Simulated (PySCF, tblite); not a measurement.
# CH11ClGeSi3: geometry, infrared bands and NMR shifts

What infrared bands and NMR shifts should CH11ClGeSi3 (`C[Si@H](Cl)[GeH2][SiH2][SiH3]`) show?

Programs: tblite 0.8.0 and PySCF 2.14.0, with density-fitted response routines of our own. Each step states its level of theory. These are calculated values for one molecule in the gas phase, unless marked as measured. Atoms are numbered from 0 throughout.

### Step 1. The molecule as given

17 atoms, charge 0, multiplicity 1; geometry from: force field or distance geometry start.

Bonds of the start (Å): C0–Si1 1.86, Si1–Cl2 2.11, Si1–Ge3 2.31, Ge3–Si4 2.31, Si4–Si5 2.22, C0–H6 1.10, C0–H7 1.11, C0–H8 1.11, Si1–H9 1.47, Ge3–H10 1.54, Ge3–H11 1.56, Si4–H12 1.47, Si4–H13 1.47, Si5–H14 1.46, Si5–H15 1.48, Si5–H16 1.47.

### Step 2. Optimising the geometry with GFN2-xTB

Job settings and geometry (Å):

```
{"job": {"kind": "relax", "xc": "GFN2-xTB", "basis": "xTB"}, "charge": 0, "multiplicity": 1}
C     -2.002900     0.937600     0.828200
Si    -1.744900    -0.826900     0.301000
Cl    -0.879200    -1.904100     1.899600
Ge    -0.313600    -0.873500    -1.515700
Si     1.443100     0.571300    -1.121400
Si     2.391300     0.086200     0.827800
H     -1.040200     1.396600     1.114200
H     -2.441200     1.514300    -0.013100
H     -2.700900     0.967400     1.694700
H     -3.029400    -1.444400    -0.052900
H     -1.081500    -0.434700    -2.779500
H      0.225100    -2.323600    -1.696100
H      2.428600     0.440300    -2.197900
H      0.938500     1.950700    -1.092600
H      2.820300    -1.311200     0.829300
H      3.557700     0.961300     1.051900
H      1.422200     0.304800     1.912700
```

On the command line:

```console
$ OMP_NUM_THREADS=1 python probes_run.py task.json out
```

One launch serves the whole session: the jobs run in the order shown.

Log:

```text
step      E/eV     max force
  0    -528.87686    1.392
  1    -528.98403    0.751
  2    -529.04358    0.591
  3    -529.07358    0.506
  4    -529.10649    0.599
  5    -529.13581    0.493
  6    -529.16214    0.623
  7    -529.18247    0.492
  8    -529.19914    0.309
  9    -529.20810    0.231
 10    -529.21221    0.135
 11    -529.21509    0.136
 12    -529.21818    0.170
 13    -529.22149    0.227
 14    -529.22402    0.176
 15    -529.22523    0.081
 16    -529.22579    0.052
 17    -529.22625    0.059
 18    -529.22677    0.071
 19    -529.22734    0.075
 20    -529.22795    0.077
 21    -529.22863    0.097
 22    -529.22941    0.087
 23    -529.23027    0.095
 24    -529.23100    0.083
 25    -529.23151    0.052
 26    -529.23193    0.059
 27    -529.23243    0.074
 28    -529.23305    0.107
 29    -529.23378    0.108
 30    -529.23459    0.074
 31    -529.23544    0.074
 32    -529.23622    0.072
 33    -529.23692    0.094
 34    -529.23757    0.089
 35    -529.23834    0.079
 36    -529.23951    0.088
 37    -529.24103    0.105
 38    -529.24222    0.094
 39    -529.24287    0.068
 40    -529.24333    0.061
 41    -529.24386    0.078
 42    -529.24462    0.093
 43    -529.24538    0.068
 44    -529.24594    0.058
 45    -529.24635    0.054
 46    -529.24681    0.067
 47    -529.24738    0.078
 48    -529.24787    0.055
 49    -529.24816    0.031
 50    -529.24833    0.028
 51    -529.24854    0.034
 52    -529.24885    0.048
 53    -529.24922    0.048
 54    -529.24949    0.034
 55    -529.24964    0.025
 56    -529.24974    0.019
 57    -529.24985    0.023
 58    -529.24995    0.024
 59    -529.25001    0.018
 60    -529.25005    0.016
 61    -529.25009    0.021
 62    -529.25016    0.031
 63    -529.25027    0.037
 64    -529.25040    0.031
 65    -529.25050    0.018
 66    -529.25055    0.016
 67    -529.25058    0.015
 68    -529.25063    0.018
 69    -529.25070    0.028
 70    -529.25080    0.031
 71    -529.25088    0.020
 72    -529.25093    0.011
 73    -529.25094    0.010
```

Along the way: (not every step is listed)

| step | energy from step 0 (eV) | largest force (eV/Å) |
| --- | --- | --- |
| 0 | 0.0000 | 1.3920 |
| 1 | -0.1072 | 0.7511 |
| 2 | -0.1667 | 0.5912 |
| 3 | -0.1967 | 0.5056 |
| 4 | -0.2296 | 0.5988 |
| 5 | -0.2590 | 0.4931 |
| 6 | -0.2853 | 0.6227 |
| 7 | -0.3056 | 0.4923 |
| 8 | -0.3223 | 0.3090 |
| 14 | -0.3472 | 0.1764 |
| 20 | -0.3511 | 0.0765 |
| 26 | -0.3551 | 0.0588 |
| 32 | -0.3594 | 0.0718 |
| 38 | -0.3654 | 0.0936 |
| 44 | -0.3691 | 0.0583 |
| 50 | -0.3715 | 0.0281 |
| 56 | -0.3729 | 0.0193 |
| 62 | -0.3733 | 0.0305 |
| 68 | -0.3738 | 0.0184 |
| 69 | -0.3738 | 0.0283 |
| 70 | -0.3739 | 0.0315 |
| 71 | -0.3740 | 0.0200 |
| 72 | -0.3741 | 0.0112 |
| 73 | -0.3741 | 0.0097 |

Distances of close pairs at the start and the end, largest changes first:

| bond | before (Å) | after (Å) | change (Å) |
| --- | --- | --- | --- |
| Si4–Si5 | 2.221 | 2.319 | +0.098 |
| Si1–Cl2 | 2.113 | 2.033 | -0.080 |
| Ge3–Si4 | 2.308 | 2.360 | +0.052 |
| Ge3–H11 | 1.557 | 1.514 | -0.043 |
| C0–Si1 | 1.860 | 1.901 | +0.041 |
| Si1–Ge3 | 2.313 | 2.346 | +0.033 |
| C0–H8 | 1.113 | 1.086 | -0.027 |
| Ge3–H10 | 1.543 | 1.517 | -0.026 |

The next job starts from the end point, and lists it.

### Step 3. Harmonic vibrations with GFN2-xTB

Job settings and geometry (Å):

```
{"job": {"kind": "ir", "xc": "GFN2-xTB", "basis": "xTB"}, "charge": 0, "multiplicity": 1}
C     -2.241771     0.889076     0.929338
Si    -1.926255    -0.852416     0.235404
Cl    -1.149366    -1.979825     1.738893
Ge    -0.304935    -0.786802    -1.459124
Si     1.636998     0.529962    -1.200813
Si     2.651689     0.163488     0.852265
H     -1.315414     1.348827     1.267214
H     -2.673617     1.536239     0.171303
H     -2.923339     0.868545     1.774737
H     -3.208817    -1.469650    -0.116557
H     -1.018392    -0.461227    -2.757704
H      0.075979    -2.221748    -1.757768
H      2.531262     0.284318    -2.341075
H      1.213755     1.930954    -1.359511
H      3.049295    -1.236233     1.016445
H      3.851577     0.982744     1.038788
H      1.744353     0.485778     1.958255
```

Log:

```text
mode    cm-1     km/mol
  1       4.2      0.08
  2      11.9      0.54
  3      33.8      0.11
  4      45.1      0.15
  5      83.5      2.17
  6      96.6      2.83
  7     118.3      0.51
  8     141.3      5.11
  9     184.1      3.27
 10     256.7     14.13
 11     308.0      8.41
 12     328.8     21.63
 13     356.6     18.33
 14     439.6      9.79
 15     447.8     12.90
 16     463.1     22.63
 17     478.2     58.83
 18     542.3     39.82
 19     561.0    631.07
 20     594.0    119.75
 21     610.3     62.58
 22     625.7    163.92
 23     656.1    252.47
 24     741.6     53.57
 25     776.3    443.83
 26     804.1    144.09
 27     811.2    204.75
 28     812.9    139.57
 29     819.0    169.80
 30     826.3     77.54
 31     896.4    221.33
 32    1371.1     17.27
 33    1480.4      0.38
 34    1483.1      0.90
 35    1850.0    403.59
 36    1918.3    509.84
 37    2161.9    245.00
 38    2178.7    207.57
 39    2195.3    326.98
 40    2226.1    353.97
 41    2239.2    309.98
 42    2244.6    305.27
 43    3015.9     28.13
 44    3036.6     28.38
 45    3038.4      6.34
```

Which atoms move in the most intense modes:

| cm⁻¹ | km/mol | atoms |
| --- | --- | --- |
| 561 | 631.1 | H12 35 %, H9 31 %, H11 15 % |
| 776 | 443.8 | H14 25 %, H16 22 %, H15 22 %, H13 11 % |
| 1850 | 403.6 | H10 66 %, H11 33 % |
| 1918 | 509.8 | H11 65 %, H10 33 % |
| 2195 | 327.0 | H9 96 % |
| 2226 | 354.0 | H16 94 % |
| 2239 | 310.0 | H15 96 % |
| 2245 | 305.3 | H14 95 % |

### Step 4. Nuclear shieldings: PBE0/pcSseg-1

Settings changed since step 3:

```diff
@@ -1,2 +1,2 @@
-{"job": {"kind": "ir", "xc": "GFN2-xTB", "basis": "xTB"}, "charge": 0, "multiplicity": 1}
+{"job": {"kind": "nmr", "xc": "PBE0", "basis": "pcSseg-1"}, "charge": 0, "multiplicity": 1}
 C     -2.241771     0.889076     0.929338
```

With the program's defaults for keys left out, this is: GIAO PBE0/pcSseg-1 NMR shielding, non-relativistic, gas phase.

Log:

```text
coarse grid: 65344 points
cycle   1  E = -3449.2868023091  dE = -5.696e-01  |g| = 8.907e-01  |ddm| = 3.781e+00
cycle   2  E = -3449.2670831737  dE =  1.972e-02  |g| = 8.825e-01  |ddm| = 1.026e+00
cycle   3  E = -3449.3535080903  dE = -8.642e-02  |g| = 8.781e-02  |ddm| = 6.677e-01
cycle   4  E = -3449.3548086036  dE = -1.301e-03  |g| = 1.843e-02  |ddm| = 1.186e-01
cycle   5  E = -3449.3549156426  dE = -1.070e-04  |g| = 2.825e-03  |ddm| = 3.159e-02
cycle   6  E = -3449.3549175572  dE = -1.915e-06  |g| = 9.196e-04  |ddm| = 4.930e-03
final grid: 130864 points
cycle   7  E = -3449.3548835076  dE = -7.315e-08  |g| = 9.718e-04  |ddm| = 3.659e-03
cycle   8  E = -3449.3548834465  dE =  6.117e-08  |g| = 1.093e-03  |ddm| = 2.466e-03
cycle   9  E = -3449.3548837681  dE = -3.217e-07  |g| = 9.457e-05  |ddm| = 1.238e-03
cycle  10  E = -3449.3548837692  dE = -1.051e-09  |g| = 9.566e-06  |ddm| = 7.776e-05
cycle  11  E = -3449.3548837692  dE = -2.728e-11  |g| = 3.082e-06  |ddm| = 1.642e-05
converged SCF energy = -3449.3548837692

GIAO shielding tensors (ppm)
atom      isotropic    diamagn.    paramagn.     s11        s22        s33       span
  0 C      181.740     254.563     -72.824    169.077    184.183    191.959     22.882
  1 Si     342.001     878.964    -536.963    290.587    350.606    384.809     94.221
  2 Cl     974.349    1149.692    -175.343    923.287    989.358   1010.402     87.115
  3 Ge    1716.501    2760.736   -1044.235   1693.631   1703.179   1752.692     59.061
  4 Si     470.802     881.403    -410.601    455.301    471.682    485.423     30.121
  5 Si     463.216     880.182    -416.965    455.014    460.326    474.309     19.295
  6 H       31.088      33.530      -2.441     26.521     30.784     35.960      9.439
  7 H       31.487      30.607       0.880     26.733     28.984     38.745     12.012
  8 H       30.815      28.290       2.525     26.130     27.724     38.591     12.462
  9 H       26.017      27.717      -1.700     22.222     23.933     31.897      9.675
 10 H       28.372      30.817      -2.444     21.386     22.568     41.163     19.776
 11 H       28.485      30.986      -2.502     22.039     23.026     40.389     18.350
 12 H       28.066      29.019      -0.953     23.628     25.476     35.093     11.465
 13 H       28.126      29.709      -1.584     24.182     25.944     34.251     10.068
 14 H       28.109      29.337      -1.227     24.520     26.593     33.214      8.694
 15 H       28.067      28.477      -0.410     24.180     25.118     34.902     10.721
 16 H       28.070      30.015      -1.945     23.856     28.035     32.318      8.462
```

It took 69 s on 1 thread of Arm Neoverse N1, shared host; peak memory 1.1 GiB.

The references, computed at this level on geometries of the same kind, shield at (ppm): ¹H TMS 31.72, ¹³C TMS 186.9, ²⁹Si TMS 349.2, ⁷³Ge GeMe4 1331, ³⁵Cl HCl 950. Their shielding less the atom's gives the shift. The references are single molecules in the gas phase. Atoms listed in one row are averaged.

| atoms | environment | σ (ppm) | δ (ppm) |
| --- | --- | --- | --- |
| C0 | methyl carbon bonded to Si | 181.7 | 5.2 |
| H9 | hydrogen on a silicon bonded to C, Cl, Ge | 26.02 | 5.70 |
| H12 | hydrogen on a silicon bonded to Ge, Si | 28.07 | 3.65 |
| H14, H15, H16 | hydrogen on a silicon bonded to Si | 28.08 | 3.64 |
| H13 | hydrogen on a silicon bonded to Ge, Si | 28.13 | 3.59 |
| H10 | hydrogen on a germanium bonded to 2 Si | 28.37 | 3.34 |
| H11 | hydrogen on a germanium bonded to 2 Si | 28.48 | 3.23 |
| H6, H7, H8 | hydrogen on a methyl carbon bonded to Si | 31.13 | 0.59 |
| Si1 | silicon bonded to C, Cl, Ge, H | 342.0 | 7.2 |
| Si5 | silicon bonded to Si, 3 H | 463.2 | -114.1 |
| Si4 | silicon bonded to Ge, Si, 2 H | 470.8 | -121.6 |
| Cl2 | chlorine bonded to Si | 974 | -25 |
| Ge3 | germanium bonded to 2 Si, 2 H | 1717 | -386 |

Charges from the same density, by scheme (e):

| atoms | Mulliken | IAO | Hirshfeld | ESP fit |
| --- | --- | --- | --- | --- |
| C0 | -0.62 | -0.72 | -0.22 | -0.47 |
| Si1 | 0.72 | 0.71 | 0.29 | 0.42 |
| Cl2 | -0.33 | -0.32 | -0.13 | -0.22 |
| Ge3 | -0.44 | 0.03 | 0.12 | -0.03 |
| Si4 | 0.18 | 0.18 | 0.16 | 0.19 |
| Si5 | 0.21 | 0.30 | 0.21 | 0.18 |

Mayer bond orders: C0–Si1 0.96, Si1–Cl2 0.94, Si1–Ge3 0.88, Ge3–Si4 0.89, Si4–Si5 0.91.

### Step 5. Outcome

```
                                                              quantity                                         value
                             strongest single infrared mode (GFN2-xTB)                          561 cm⁻¹, 631 km/mol
                                          zero-point energy (GFN2-xTB)                                 63.4 kcal/mol
                                ¹³C shifts against TMS (PBE0/pcSseg-1)                                       5.2 ppm
¹H shifts against TMS (PBE0/pcSseg-1, means over atoms taken as alike)  5.70, 3.65, 3.64, 3.59, 3.34, 3.23, 0.59 ppm
                               ²⁹Si shifts against TMS (PBE0/pcSseg-1)                       7.2, -114.1, -121.6 ppm
                               ³⁵Cl shifts against HCl (PBE0/pcSseg-1)                                       -25 ppm
                             ⁷³Ge shifts against GeMe4 (PBE0/pcSseg-1)                                      -386 ppm
```

In words: The optimisation took 73 steps and gained 0.374 eV; among the close pairs (by a distance rule), Si4–Si5 changed most, from 2.221 to 2.319 Å. No mode is imaginary among the 45: a minimum at this level. The strongest single mode, at 561 cm⁻¹, is carried by H12, H9, H11. GFN2-xTB is a fitted tight-binding method: band positions and strengths are rough. Its intensities can rank the bands wrongly. At PBE0/pcSseg-1: Shielding is most anisotropic at Si1 (span 94 ppm, paramagnetic term -537 ppm). Spin-orbit coupling is left out, which matters for shieldings and couplings at and beside the heavy atoms.
